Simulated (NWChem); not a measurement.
```json
[
 {"": "A", "SMILES": "OCCO", "formula": "C2H6O2", "geometry optimised at": "PBE0/def2-SVP"},
 {"": "B", "SMILES": "[NH2][Mo](=[S])(=[S])[Cl]", "formula": "MoNH2S2Cl", "geometry optimised at": "PBE-D3(BJ)/def2-SVP"},
 {"": "C", "SMILES": "c1ccc2cccc-2cc1", "formula": "C10H8", "geometry optimised at": "PBE-D3(BJ)/def2-SVP"},
 {"": "D", "SMILES": "[Br][Ge][F]", "formula": "GeBrF, singlet", "geometry optimised at": "PBE-D3(BJ)/def2-SVP"}
]
```

Rank by dipole moment, lowest first, as NWChem gives it at PBE0/def2-SVP; def2 core potentials past Kr. Flexible species stand in one conformer each, which need not be the lowest.

C (1.12 D), D (2.26 D), A (2.60 D), B (3.69 D)
